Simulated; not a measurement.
# SiPb: restoring forces

SiPb is deformed so: atom 1 (Pb) moved by (0.069, 0.069, 0.069) Å. What stress and forces result, by LAPW, PAW and all-electron datasets made for the crystal?

Method: DFT PBE, scalar-relativistic.

1 further run of the same task is left out (set aside as unsound or not needed).

**1. Starting point**

Symmetry: F-43m, No. 216, cubic system. The conventional cell has a = 6.288 Å, b = 6.288 Å, c = 6.288 Å, α = 90.00°, β = 90.00°, γ = 90.00°. Pb (site symmetry -43m) has 4 Si at 2.72 Å as nearest neighbours. Around Si (site symmetry -43m) lie 4 Pb at 2.72 Å.

Structure file:

```cif
data_structure
_symmetry_space_group_name_H-M 'F-43m'
_symmetry_Int_Tables_number 216
_cell_length_a 6.2884
_cell_length_b 6.2884
_cell_length_c 6.2884
_cell_angle_alpha 90.000
_cell_angle_beta 90.000
_cell_angle_gamma 90.000
_cell_volume 248.67
loop_
_atom_site_label
_atom_site_type_symbol
_atom_site_symmetry_multiplicity
_atom_site_Wyckoff_symbol
_atom_site_fract_x
_atom_site_fract_y
_atom_site_fract_z
_atom_site_occupancy
Pb1 Pb 4 a 0.00000 0.00000 0.00000 1
Si1 Si 4 d 0.25000 0.25000 0.75000 1
```

The file gives the conventional cell by its symmetry; the runs use the cell typed in the input.

Atoms are numbered in the order of the input: Pb1, Si2.

**2. The deformed structure**

Space group F-43m before, R3m after.

**3. Full-potential LAPW**

Input file input.yaml:

```yaml
crystal:
  lattice:
    - [0.0, 3.144189087, 3.144189087]
    - [3.144189087, 0.0, 3.144189087]
    - [3.144189087, 3.144189087, 0.0]
  atoms:
    - { symbol: Pb, position: [0.0110174672, 0.0110174672, 0.0110174672] }
    - { symbol: Si, position: [0.25, 0.25, 0.25] }
kpoints:
  mp_grid: { grid: [9, 9, 9] }
scf:
  occupations: { method: fermi_dirac, width: 0.03 }
hamiltonian:
  xc: pbe
  pseudopotentials: { kind: all_electron, lapw: { basis_error: 0.0005 } }
output:
  forces: true
  stress: true
  eigenvalues: true
```

Started as:

```console
$ dft run input.yaml --threads 1 --pin off --max-ram 2048MiB --backend cpu --events-out ev --progress --plain --runs-dir out
```

What it wrote:

```text
LAPW: plane waves up to 8.295 Å⁻¹, error target 5.0e-4 eV per atom; small_component_spin mean_spin; Si in spheres of 1.146 Å, 12 of its electrons in bands, Dirac shells []; Pb in spheres of 1.457 Å, 36 of its electrons in bands, Dirac shells []
Engine: dft
Pseudopotentials: kind: all_electron
Pseudopotential: Pb, LAPW, valence charge 36, Koelling and Harmon's equation, gaussian nucleus
Pseudopotential: Si, LAPW, valence charge 12, Koelling and Harmon's equation, gaussian nucleus
Functional definition: PBE
  parameter kappa = 0.804
  parameter beta = 0.06672455060314922
  exchange = pbe_x(kappa = kappa, mu = beta*pi^2/3)
  correlation = pbe_c(beta = beta)
Crystal: 2 atoms, lattice volume = 62.166 Å³
Basis set: ecut = 262.167182254358 eV, 609 PW (Γ), exchange–correlation at level 2
Bands: 29, of which v1, the nominal top of the filled ones, is band 24 counted from 1 (23 counted from 0)
Symmetry: 6 space group operations
Space group: R3m (ITA 160), of the structure as read, at distance tolerance 4.0e-5 Å
k-points: 85 of 729 (time reversal used)
Non-local potential: Pb, projectors of the file, none
Non-local potential: Si, projectors of the file, none
Initial density: superposition of atomic densities (chi_scale 0.1, normalization cell, long waves kept (reshape's long-wave potential 0.00 eV rms))
Initial wavefunctions: plane waves of lowest kinetic energy (no species holds an atomic orbital)
Functional: x = pbe(κ = 0.804, μ = 0.2195149727645171), c = pbe(β = 0.06672455060314922)
iter 1 solved again at ethr=9.11e-4 eV; its pass at ethr=1.00e-1 eV (dr2=4.37e-1 eV) is discarded
SCF iter   1: F=—  HF=-575958.013130 eV  |F-HF|=—  |Δ(HF+E_count)|=         —  Δρ=2.15e-2  dr2=4.39e-1  ethr=9.11e-4  ⟨swp⟩=2.0  Hψ=15561  notcnv=0
preconditioner: auto → none  [insulator: Δε(μ)=0.215 eV  Ē_g=15.537 eV  σ=0.030 eV  W_gap=0.62  n_scr=14 (ndim 8)  ℏωp=20.0 eV  f_vac=0.170  D(μ)=0.31/eV (n_scr^D=0)  ε∞_Penn≈2.7]
SCF iter   2: F=—  HF=-575957.917336 eV  |F-HF|=—  |Δ(HF+E_count)|=   9.58e-2  Δρ=9.20e-3  dr2=5.92e-2  ethr=9.11e-4  ⟨swp⟩=3.0  Hψ=7605  notcnv=0
SCF iter   3: F=—  HF=-575957.911133 eV  |F-HF|=—  |Δ(HF+E_count)|=   6.20e-3  Δρ=3.79e-3  dr2=9.32e-3  ethr=1.23e-4  ⟨swp⟩=2.0  Hψ=7227  notcnv=0
iter 4 solved again at ethr=1.42e-7 eV; its pass at ethr=1.94e-5 eV (dr2=6.84e-5 eV) is discarded
SCF iter   4: F=—  HF=-575957.911240 eV  |F-HF|=—  |Δ(HF+E_count)|=         —  Δρ=3.11e-4  dr2=6.83e-5  ethr=1.42e-7  ⟨swp⟩=3.0  Hψ=12426  notcnv=0
the basis was enlarged: its passes take 376.9 KiB over the memory plan, 1 of 1 planned eigensolver slots
SCF iter   5: F=—  HF=-575957.911179 eV  |F-HF|=—  |Δ(HF+E_count)|=   6.08e-5  Δρ=1.31e-4  dr2=8.03e-6  ethr=1.42e-7  ⟨swp⟩=3.0  Hψ=7058  notcnv=0
SCF iter   6: F=—  HF=-575957.911195 eV  |F-HF|=—  |Δ(HF+E_count)|=   1.62e-5  Δρ=2.53e-5  dr2=3.75e-7  ethr=1.67e-8  ⟨swp⟩=3.0  Hψ=7153  notcnv=0
SCF iter   7: F=-575957.911196 eV  HF=-575957.911196 eV  |F-HF|=2.22e-8  |Δ(HF+E_count)|=   1.11e-6  Δρ=4.30e-6  dr2=1.53e-8  ethr=7.82e-10  ⟨swp⟩=3.0  Hψ=7153  notcnv=0
SCF 1 converged in 7 iterations: F = -575957.911196 eV  dr2 = 1.53e-8
SCF converged after 7 iterations
Free energy (F): -575957.911196 eV
Harris-Foulkes:  -575957.911196 eV  (|F-HF|=2.22e-8)
Internal energy: -575957.910327 eV  (E = F + TS)
E sigma→0 (E₀):  -575957.910762 eV
Entropy (-TS):   -0.000869 eV (-0.434 meV/atom)
Fermi energy:    9.349439 eV
--- Per-component energies (eV) ---
  E_band       = -3138.904649
  E_kinetic    = 662882.611979
  E_xc         = -11147.502367
  E_electrostatic = -1227693.019939  (all electrons and nuclei)
  E_smearing   = -0.000869  (= −TS)
  E_closure    = 0.000000  (closes the sum)
  E_atoms      = -575949.900235  (free atoms, spherical and without spin; not in F)
  Σ components = -575957.911196   (vs F -575957.911196, Δ=0.00e0)
  Basis errors (estimates in eV, not in F): energy 2.2e-4 per atom: plane waves 2.0e-4 (1.2e-4 summed), levels above the bands 1.1e-98, relativity 2.8e-8, radial functions 2.1e-5, core shells 4.1e-7; eigenvalues (radial functions only) 4.7e-7; not estimated: angular momenta, meshes, grids; target (lapw.basis_error) 5.0e-4; muffin-tin radii Si 1.146 Å, Pb 1.457 Å
--- Forces (eV/Å), atoms counted from 1 ---
  atom   1  Pb    -0.54085322    -0.54085322    -0.54085322
  atom   2  Si     0.54084188     0.54084188     0.54084188
  max |Σ_I F_I| component: 1.13e-5 eV/Å
--- Stress (GPa, compression-positive) ---
        0.255332       1.412865       1.412865
        1.412865       0.255332       1.412865
        1.412865       1.412865       0.255332
  P = ⅓ Tr σ = 0.2553 GPa (2.553 kbar)
--- Band table (eV; the first three rows and the last of 85) ---
  k-point 0: bands = ["-130.1788", "-125.1619", "-119.2053", "-119.2053", "-119.2002", "-119.2002", "-119.1969", "-119.1969", "-119.1958", "-81.2058", "-81.2058", "-81.2049", "-72.0123", "-72.0123", "-72.0118", "-7.6115", "-7.5660", "-7.5660", "-7.4943", "-7.4943", "-1.9413", "7.7968", "9.0096", "9.6714", "9.6714", "11.4701", "11.4701", "12.0393", "14.6565"]
  k-point 1: bands = ["-130.1788", "-125.1619", "-119.2053", "-119.2053", "-119.2002", "-119.2002", "-119.1969", "-119.1969", "-119.1958", "-81.2058", "-81.2058", "-81.2048", "-72.0123", "-72.0123", "-72.0118", "-7.6095", "-7.5661", "-7.5640", "-7.4944", "-7.4936", "-1.8225", "6.9142", "8.8841", "9.4475", "9.6764", "11.7303", "11.9352", "12.3286", "15.3097"]
  k-point 2: bands = ["-130.1788", "-125.1619", "-119.2053", "-119.2053", "-119.2002", "-119.2002", "-119.1969", "-119.1969", "-119.1958", "-81.2058", "-81.2058", "-81.2048", "-72.0123", "-72.0123", "-72.0118", "-7.6059", "-7.5656", "-7.5598", "-7.4940", "-7.4908", "-1.4792", "5.4086", "8.5398", "9.0482", "9.3937", "12.1434", "12.7086", "13.2936", "16.0952"]
  k-point 84: bands = ["-130.1788", "-125.1619", "-119.2053", "-119.2053", "-119.2002", "-119.2002", "-119.1969", "-119.1969", "-119.1958", "-81.2058", "-81.2058", "-81.2048", "-72.0123", "-72.0123", "-72.0118", "-7.6178", "-7.5407", "-7.5366", "-7.4945", "-7.4927", "-0.0703", "2.2853", "7.3736", "8.1611", "10.1847", "12.7056", "13.1777", "15.7607", "16.6636"]
```

It took 13 s on 1 thread of AMD EPYC 9R45 (Zen 5), shared host; peak memory 0.5 GiB.

Result: pressure 0.26 GPa; no gap; largest force 0.937 eV/Å.

**4. Frozen-core PAW**

Changes to input.yaml since step 3:

```diff
@@ -14,3 +14,3 @@
   xc: pbe
-  pseudopotentials: { kind: all_electron, lapw: { basis_error: 0.0005 } }
+  pseudopotentials: { kind: paw }
 output:
@@ -19 +19,2 @@
   eigenvalues: true
+  efg: { contact_densities: true }
```

Started as:

```console
$ dft run input.yaml --threads 1 --pin off --max-ram 2048MiB --backend cpu --events-out ev --progress --plain --runs-dir out
```

What it wrote:

```text
Pb: output.efg is read without spin–orbit coupling, which moves field gradients at and beside such atoms by some per cent and up to a factor of two; PAW files take it under magnetization.noncollinear and magnetization.spin_orbit
[... 1 set-up line as earlier in the session ...]
Pseudopotentials: kind: paw
Pseudopotential: Pb, paw, valence charge 14, recommended cutoff 420 eV (normal)
Pseudopotential: Si, paw, valence charge 4, recommended cutoff 420 eV (normal)
[... 5 set-up lines as earlier in the session ...]
Crystal: 2 atoms, lattice volume = 62.166 Å³
Basis set: ecut = 420 eV, 1243 PW (Γ), exchange–correlation on 60×60×60 points (8 copies of the dense FFT grid, shifted against one another)
Bands: 13, of which v1, the nominal top of the filled ones, is band 9 counted from 1 (8 counted from 0)
[... 2 set-up lines as earlier in the session ...]
k-points: 85 of 729 (time reversal used)
Non-local potential: Pb, projectors of the file, l = 0: 2, l = 1: 2, l = 2: 2, l = 3: 2
Non-local potential: Si, projectors of the file, l = 0: 2, l = 1: 2, l = 2: 2
PAW form: soft (Blöchl's): semilocal exchange-correlation on the pseudo side does not see the compensation charge
PAW one-centre angular grid: Pb, 590 points (default); XC on 64 Gauss nodes
PAW one-centre angular grid: Si, 110 points (default); XC on 64 Gauss nodes
Initial density: superposition of atomic densities (neutral atoms: chi_scale 0, normalization atom), corrected by the library's trained network
Initial wavefunctions: pseudopotential atomic-orbital guess
[... 1 set-up line as earlier in the session ...]
SCF iter   1: F=—  HF=-12541.269045 eV  |F-HF|=—  |Δ(HF+E_count)|=         —  Δρ=1.32e-3  dr2=1.74e-3  ethr=1.77e-3  ⟨swp⟩=6.8  Hψ=7788  notcnv=0
preconditioner: auto → Kerker (q_TF=auto, 2.219 Å⁻¹)  [metal: Δε(μ)=0.053 eV  Ē_g=15.029 eV  σ=0.030 eV  W_gap=0.41  n_scr=14 (ndim 8)  ℏωp=20.0 eV  f_vac=0.027  D(μ)=0.31/eV (n_scr^D=0)]
SCF iter   2: F=—  HF=-12541.268435 eV  |F-HF|=—  |Δ(HF+E_count)|=   6.11e-4  Δρ=8.01e-4  dr2=9.23e-4  ethr=9.67e-6  ⟨swp⟩=2.2  Hψ=2734  notcnv=0
SCF iter   3: F=—  HF=-12541.268617 eV  |F-HF|=—  |Δ(HF+E_count)|=   1.83e-4  Δρ=4.06e-4  dr2=1.60e-4  ethr=5.13e-6  ⟨swp⟩=2.1  Hψ=1661  notcnv=0
SCF iter   4: F=—  HF=-12541.268695 eV  |F-HF|=—  |Δ(HF+E_count)|=   7.76e-5  Δρ=1.94e-4  dr2=2.94e-5  ethr=8.88e-7  ⟨swp⟩=2.2  Hψ=1345  notcnv=0
SCF iter   5: F=—  HF=-12541.268731 eV  |F-HF|=—  |Δ(HF+E_count)|=   3.61e-5  Δρ=4.95e-5  dr2=1.98e-6  ethr=1.63e-7  ⟨swp⟩=2.2  Hψ=1445  notcnv=0
SCF iter   6: F=—  HF=-12541.268736 eV  |F-HF|=—  |Δ(HF+E_count)|=   4.61e-6  Δρ=1.55e-5  dr2=1.19e-7  ethr=1.10e-8  ⟨swp⟩=2.8  Hψ=1803  notcnv=0
SCF iter   7: F=-12541.268736 eV  HF=-12541.268736 eV  |F-HF|=1.88e-8  |Δ(HF+E_count)|=   2.23e-7  Δρ=4.69e-6  dr2=1.56e-8  ethr=5.56e-10  ⟨swp⟩=6.7  Hψ=5270  notcnv=0
SCF 1 converged in 7 iterations: F = -12541.268736 eV  dr2 = 1.56e-8
SCF converged after 7 iterations
Free energy (F): -12541.268736 eV
Harris-Foulkes:  -12541.268736 eV  (|F-HF|=1.88e-8)
Internal energy: -12541.267866 eV  (E = F + TS)
E sigma→0 (E₀):  -12541.268301 eV
Entropy (-TS):   -0.000870 eV (-0.435 meV/atom)
Fermi energy:    6.652959 eV
--- Per-component energies (eV) ---
  E_band       = -88.652008
  E_kinetic    = 328.880618
  E_local      = -1397.079204  (includes V_loc(G=0)·N_el)
  E_nonlocal   = 376.084464
  E_hartree    = 561.759715
  E_xc         = -273.606821
  E_vxc        = -176.370508  (∫ρ·V_xc dr)
  E_paw        = -10922.044553  (= ΣΔE_a)
  E_vpaw       = -343.687285  (= ΣTr[D̂ρ^β])
  E_aug_tail   = 0.000057  (compensation charges beyond the density's cutoff)
  E_ewald      = -1215.262141
  E_smearing   = -0.000870  (= −TS)
  E_closure    = 0.000000  (closes the sum)
  Σ components = -12541.268736   (vs F -12541.268736, Δ=0.00e0)
--- Forces (eV/Å), atoms counted from 1 ---
  atom   1  Pb    -0.54122615    -0.54122615    -0.54122615
  atom   2  Si     0.54122648     0.54122648     0.54122648
  max |Σ_I F_I| component: 3.33e-7 eV/Å
--- Stress (GPa, compression-positive) ---
        0.251559       1.413707       1.413707
        1.413707       0.251559       1.413707
        1.413707       1.413707       0.251559
  P = ⅓ Tr σ = 0.2516 GPa (2.516 kbar)
--- PAW observables at the nuclei: V_zz in 10²¹ V/m², potentials from the cell's mean, atoms counted from 1 ---
  atom   1  Pb V_zz =   -13.126482   η = 0.0000   by run symmetry: allowed
            electrostatic potential = -17475.891379 V   contact ρ = 16532088.551944 e/Å³
  atom   2  Si V_zz =    -0.523814   η = 0.0000   by run symmetry: allowed
            electrostatic potential = -1359.497665 V   contact ρ = 12817.011444 e/Å³
--- Band table (eV; the first three rows and the last of 85) ---
  k-point 0: bands = ["-10.3079", "-10.2622", "-10.2622", "-10.1908", "-10.1908", "-4.6378", "5.1015", "6.3124", "6.9752", "6.9752", "8.7722", "8.7722", "9.3418"]
  k-point 1: bands = ["-10.3059", "-10.2623", "-10.2602", "-10.1909", "-10.1900", "-4.5190", "4.2186", "6.1872", "6.7510", "6.9797", "9.0324", "9.2377", "9.6312"]
  k-point 2: bands = ["-10.3023", "-10.2617", "-10.2561", "-10.1905", "-10.1873", "-4.1757", "2.7128", "5.8428", "6.3517", "6.6969", "9.4456", "10.0110", "10.5969"]
  k-point 84: bands = ["-10.3141", "-10.2368", "-10.2327", "-10.1911", "-10.1892", "-2.7661", "-0.4116", "4.6770", "5.4643", "7.4884", "10.0081", "10.4801", "13.0634"]
```

Run time: 3 s. Hardware: 1 thread of AMD EPYC 9R45 (Zen 5), shared host; peak memory 0.51 GiB.

This run gives: pressure 0.25 GPa; no gap; largest force 0.937 eV/Å; Vzz Pb1 -13.13 (η = 0.00), Si2 -0.52 (η = 0.00) (10²¹ V/m²).

(Part 1 of 2 ends here.)
